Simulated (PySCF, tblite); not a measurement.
# C₆H₄BF₂S radical: geometry, infrared bands and EPR parameters

What infrared bands and EPR parameters should C₆H₄BF₂S radical (`FB(F)c1ccc([S])cc1`) show?

Computed with tblite 0.8.0 and PySCF 2.14.0, with density-fitted response routines of our own, on a single molecule in the gas phase. Atoms are numbered from 0 throughout.

## (1) The starting structure

14 atoms, charge 0, multiplicity 2; geometry from: force field or distance geometry start.

Bonds of the start (Å): F0–B1 1.45, B1–F2 1.46, B1–C3 1.57, C3–C4 1.40, C4–C5 1.40, C5–C6 1.39, C6–S7 1.80, C6–C8 1.41, C8–C9 1.39, C9–C3 1.41, C4–H10 1.08, C5–H11 1.08, C8–H12 1.08, C9–H13 1.09.

## (2) Optimising the geometry with GFN2-xTB

The job: settings as JSON, then the geometry in Å.

```
{"job": {"kind": "relax", "xc": "GFN2-xTB", "basis": "xTB"}, "charge": 0, "multiplicity": 2}
F      3.191900     0.978400     0.821500
B      2.440200    -0.135100     0.275600
F      3.166100    -1.346700    -0.078000
C      0.885600    -0.043200     0.093800
C      0.196200     1.117700     0.466800
C     -1.194600     1.196100     0.293300
C     -1.896300     0.111000    -0.228200
S     -3.678100     0.214500    -0.430000
C     -1.210200    -1.063400    -0.580500
C      0.167500    -1.142100    -0.415100
H      0.724200     1.971600     0.862400
H     -1.716000     2.100000     0.575700
H     -1.762800    -1.904400    -0.974800
H      0.685700    -2.054900    -0.704700
```

Started as:

```bash
> OMP_NUM_THREADS=1 python probes_run.py task.json out
```

One launch serves the whole session: the jobs run in the order shown.

Log:

```text
step      E/eV     max force
  0    -785.25328    3.626
  1    -785.67635    2.417
  2    -785.79228    3.331
  3    -785.89895    0.627
  4    -785.92213    0.404
  5    -785.94092    0.164
  6    -785.94183    0.083
  7    -785.94261    0.054
  8    -785.94288    0.046
  9    -785.94322    0.029
 10    -785.94333    0.025
 11    -785.94342    0.023
 12    -785.94348    0.024
 13    -785.94353    0.017
 14    -785.94356    0.010
```

The steps of the relaxation:

```
step  energy from step 0 (eV)  largest force (eV/Å)
   0                   0.0000                3.6260
   1                  -0.4231                2.4168
   2                  -0.5390                3.3310
   3                  -0.6457                0.6269
   4                  -0.6689                0.4038
   5                  -0.6876                0.1638
   6                  -0.6885                0.0826
   7                  -0.6893                0.0536
   8                  -0.6896                0.0456
   9                  -0.6899                0.0294
  10                  -0.6900                0.0247
  11                  -0.6901                0.0228
  12                  -0.6902                0.0245
  13                  -0.6902                0.0168
  14                  -0.6903                0.0100
```

Close pairs (by a distance rule), those that changed most:

| bond | before (Å) | after (Å) | change (Å) |
| --- | --- | --- | --- |
| B1–F2 | 1.456 | 1.320 | -0.136 |
| F0–B1 | 1.450 | 1.320 | -0.130 |
| C6–S7 | 1.796 | 1.716 | -0.080 |
| C4–C5 | 1.404 | 1.375 | -0.029 |
| B1–C3 | 1.568 | 1.552 | -0.015 |
| C8–C9 | 1.390 | 1.375 | -0.015 |
| C5–C6 | 1.393 | 1.403 | +0.009 |
| C9–H13 | 1.089 | 1.080 | -0.009 |

The end geometry stands in the next job.

## (3) Vibrational analysis with GFN2-xTB

The job: settings as JSON, then the geometry in Å.

```
{"job": {"kind": "ir", "xc": "GFN2-xTB", "basis": "xTB"}, "charge": 0, "multiplicity": 2}
F      3.151635     0.854243     0.764760
B      2.427981    -0.137903     0.280838
F      3.126271    -1.212380    -0.035613
C      0.888552    -0.049779     0.100826
C      0.183560     1.111963     0.453674
C     -1.179578     1.196243     0.297790
C     -1.895294     0.107696    -0.222698
S     -3.597080     0.205311    -0.422788
C     -1.205654    -1.061129    -0.578130
C      0.157811    -1.130504    -0.417989
H      0.730855     1.951397     0.855488
H     -1.714724     2.092866     0.571310
H     -1.760435    -1.897327    -0.975862
H      0.685422    -2.031170    -0.693770
```

Log:

```text
mode    cm-1     km/mol
  1      58.9      0.00
  2      67.1      3.30
  3     107.4      2.35
  4     203.4      0.68
  5     254.8      0.50
  6     265.1      3.96
  7     351.5      0.02
  8     404.9      1.42
  9     418.4      7.57
 10     444.6     12.06
 11     548.4     87.33
 12     593.9      0.01
 13     599.3     11.83
 14     675.3     22.99
 15     756.7      2.01
 16     801.4     10.52
 17     853.4      0.02
 18     916.5      0.01
 19     923.1      0.03
 20     983.9     14.48
 21    1081.1      0.20
 22    1092.4     82.62
 23    1128.8      7.05
 24    1197.3     26.51
 25    1260.1      0.58
 26    1267.8    322.66
 27    1289.6    818.34
 28    1307.1      1.59
 29    1393.5     18.36
 30    1429.9     78.29
 31    1498.6      4.18
 32    1558.0     48.99
 33    3088.4      2.14
 34    3089.1     10.10
 35    3099.2     21.01
 36    3099.6      2.18
```

Which atoms move in the most intense modes:

| cm⁻¹ | km/mol | atoms |
| --- | --- | --- |
| 548 | 87.3 | B1 52 %, C6 11 % |
| 675 | 23.0 | C3 30 %, C6 20 % |
| 1092 | 82.6 | C3 27 %, B1 13 % |
| 1197 | 26.5 | H10 27 %, H13 27 %, H12 17 %, H11 17 % |
| 1268 | 322.7 | B1 71 %, F2 13 %, F0 13 % |
| 1290 | 818.3 | B1 52 %, C3 17 % |
| 1430 | 78.3 | C5 15 %, C8 15 %, C3 15 % |
| 1558 | 49.0 | C9 26 %, C4 26 %, C5 17 %, C8 17 % |

## (4) EPR parameters: B3LYP/pcH-1

The job, as its differences from that of step 3:

```diff
@@ -1,2 +1,2 @@
-{"job": {"kind": "ir", "xc": "GFN2-xTB", "basis": "xTB"}, "charge": 0, "multiplicity": 2}
+{"job": {"kind": "epr", "basis": "pcH-1"}, "charge": 0, "multiplicity": 2}
 F      3.151635     0.854243     0.764760
```

Level: UKS B3LYP, pcH-1 on B C F H S, non-relativistic, mean-field spin-orbit, GIAO.

Log:

```text
UKS, coarse grid
  cycle   1  E = -853.82801031  |g| = 5.02e-01
  cycle   2  E = -853.75600505  |g| = 7.38e-01
  cycle   3  E = -853.91334857  |g| = 6.18e-02
  cycle   4  E = -853.91457468  |g| = 4.03e-02
  cycle   5  E = -853.91535751  |g| = 1.34e-02
  cycle   6  E = -853.91547934  |g| = 7.01e-03
  cycle   7  E = -853.91551670  |g| = 2.94e-03
  cycle   8  E = -853.91552468  |g| = 1.55e-03
  cycle   9  E = -853.91552759  |g| = 3.66e-04
UKS, final grid
  cycle   1  E = -853.91553025  |g| = 2.70e-04
  cycle   2  E = -853.91553039  |g| = 2.54e-04
  cycle   3  E = -853.91553045  |g| = 1.22e-04
  cycle   4  E = -853.91553051  |g| = 6.80e-05
  cycle   5  E = -853.91553051  |g| = 2.09e-05
E = -853.91553051 Eh   <S^2> = 0.7673 (exact 0.7500)
g shifts (ppm)      1          2          3
  rmc          -207       -207       -207
  gc             -5         46         43
  oz_so          99      10687     207535
  total        -113      10526     207370
hyperfine (MHz)  atom isotope    a_iso     a_fc   dipolar eigenvalues
    0   19F       2.99       2.99    -10.30     -9.25     19.54
    1   11B      -6.67      -6.67     -1.84     -0.10      1.94
    2   19F       3.00       3.00    -10.30     -9.26     19.56
    3   13C      14.22      14.22    -14.59    -13.44     28.04
    4   13C     -14.57     -14.57    -11.51      5.10      6.41
    5   13C      13.27      13.27    -12.62    -12.23     24.86
    6   13C     -24.86     -24.86     -9.78      4.07      5.71
    7   33S      15.25      15.25    -70.49    -69.94    140.43
    8   13C      13.27      13.27    -12.62    -12.23     24.85
    9   13C     -14.57     -14.57    -11.51      5.10      6.41
   10    1H       4.55       4.55     -1.74     -0.90      2.64
   11    1H     -10.77     -10.77     -3.06     -2.11      5.17
   12    1H     -10.77     -10.77     -3.06     -2.11      5.17
   13    1H       4.55       4.55     -1.74     -0.90      2.64
```

Wall time 1.8 min (1 thread of Intel Xeon Platinum 8259CL at 2.50GHz, shared host); peak memory 1.1 GiB.

Principal g values 2.00221, 2.01285, 2.20969; g(iso) = 2.07491, against 2.00232 for a free electron. They are not to be trusted: the run shows nearly degenerate orbitals, where second-order g theory doesn't apply.

Mean a(iso) over the nuclei that a row names, and the largest dipolar term of the row (other rows stand at the frozen geometry):

```
  nuclei  isotope  a(iso) (MHz)  a(iso) (G, at g = 2.0023)  largest dipolar term (MHz)
      C6      13C         -24.9                       -8.9                        -9.8
      S7      33S          15.3                        5.4                       140.4
  C4, C9      13C         -14.6                       -5.2                       -11.5
      C3      13C          14.2                        5.1                        28.0
  C5, C8      13C          13.3                        4.7                        24.9
H11, H12       1H         -10.8                       -3.8                         5.2
      B1      11B          -6.7                       -2.4                         1.9
H10, H13       1H           4.6                        1.6                         2.6
  F0, F2      19F           3.0                        1.1                        19.6
```

Mulliken spin populations:

F0 0.00; B1 0.01; F2 0.00; C3 0.20; C4 -0.10; C5 0.16; C6 -0.11; S7 0.77; C8 0.16; C9 -0.10; H10 0.00; H11 -0.01; H12 -0.01; H13 0.00

Orbitals, density, ELF and potential are computed afterwards from the orbital file.

ELF in a plane through or near 14 of the atoms.

Values, 10 rows by 14 columns:
```
0.00 0.00 0.00 0.00 0.00 0.00 0.00 0.00 0.00 0.00 0.00 0.00 0.00 0.00
0.00 0.00 0.00 0.00 0.00 0.00 0.07 0.00 0.01 0.04 0.00 0.00 0.00 0.00
0.00 0.00 0.00 0.04 0.02 0.75 0.99 0.07 0.80 0.99 0.02 0.01 0.00 0.00
0.00 0.00 0.23 0.82 0.79 0.07 0.95 0.66 0.48 0.91 0.07 0.84 0.53 0.00
0.00 0.00 0.43 0.84 0.79 0.38 0.86 0.66 0.41 0.70 0.70 0.94 0.78 0.03
0.00 0.00 0.03 0.29 0.42 0.94 0.30 0.14 0.60 0.35 0.43 0.40 0.73 0.03
0.00 0.00 0.42 0.76 0.82 0.03 0.50 0.60 0.84 0.47 0.46 0.94 0.71 0.02
0.00 0.00 0.03 0.29 0.31 0.49 1.00 0.23 0.90 1.00 0.02 0.29 0.09 0.00
0.00 0.00 0.00 0.00 0.00 0.23 0.80 0.01 0.19 0.76 0.01 0.00 0.00 0.00
0.00 0.00 0.00 0.00 0.00 0.00 0.00 0.00 0.00 0.00 0.00 0.00 0.00 0.00
```
The map spans 12.5 Å across and 9.5 Å up, centred on the molecule. Atoms in the plane (x, y in Å): F0 (-3.2, 1.1), B1 (-2.4, 0.0), F2 (-3.2, -1.1), C3 (-0.9, 0.0), C4 (-0.2, 1.2), C5 (1.2, 1.2), C6 (1.9, 0.0), S7 (3.6, 0.0), C8 (1.2, -1.2), C9 (-0.2, -1.2), H10 (-0.7, 2.1), H11 (1.8, 2.1), H12 (1.8, -2.1), H13 (-0.7, -2.1).

On the surface of density 0.002 e/bohr³ the electrostatic potential runs from -0.76 V near S7 to 1.67 V near B1.

The spin density lies nearest to S7 55 %; C3, C5, C8 about 9 % each.

## (5) Outcome

| quantity | value |
| --- | --- |
| strongest single infrared mode (GFN2-xTB) | 1290 cm⁻¹, 818 km/mol |
| zero-point energy (GFN2-xTB) | 54.5 kcal/mol |
| g(iso) (B3LYP) | 2.07491 |
| ⟨S²⟩ | 0.767 (exact 0.75) |
| largest a(iso) (averaged by class) | 13C on C6, -24.9 MHz |
| potential on the surface of density 0.002 e/bohr³, 1st and 99th percentile | -0.76 V and 1.67 V |
| property runs in this session | 1, of which 0 failed and 1 gave unsound results |

In words: The optimisation took 14 steps and gained 0.690 eV; among the close pairs (by a distance rule), B1–F2 changed most, from 1.456 to 1.320 Å. All 36 modes are real, so the xTB geometry is a minimum. The strongest single mode, at 1290 cm⁻¹, moves mainly B1. GFN2-xTB is a fitted tight-binding method: band positions and strengths are rough. Its intensities can rank the bands wrongly. S7 carries the largest spin population, 0.77 e. The isotropic g lies 72.6 ppt above the free-electron value. These values are not to be trusted: the run shows nearly degenerate orbitals, where second-order g theory doesn't apply. The conformer search found further structures of the same energy, which may be mirror or relabelled copies of this one.
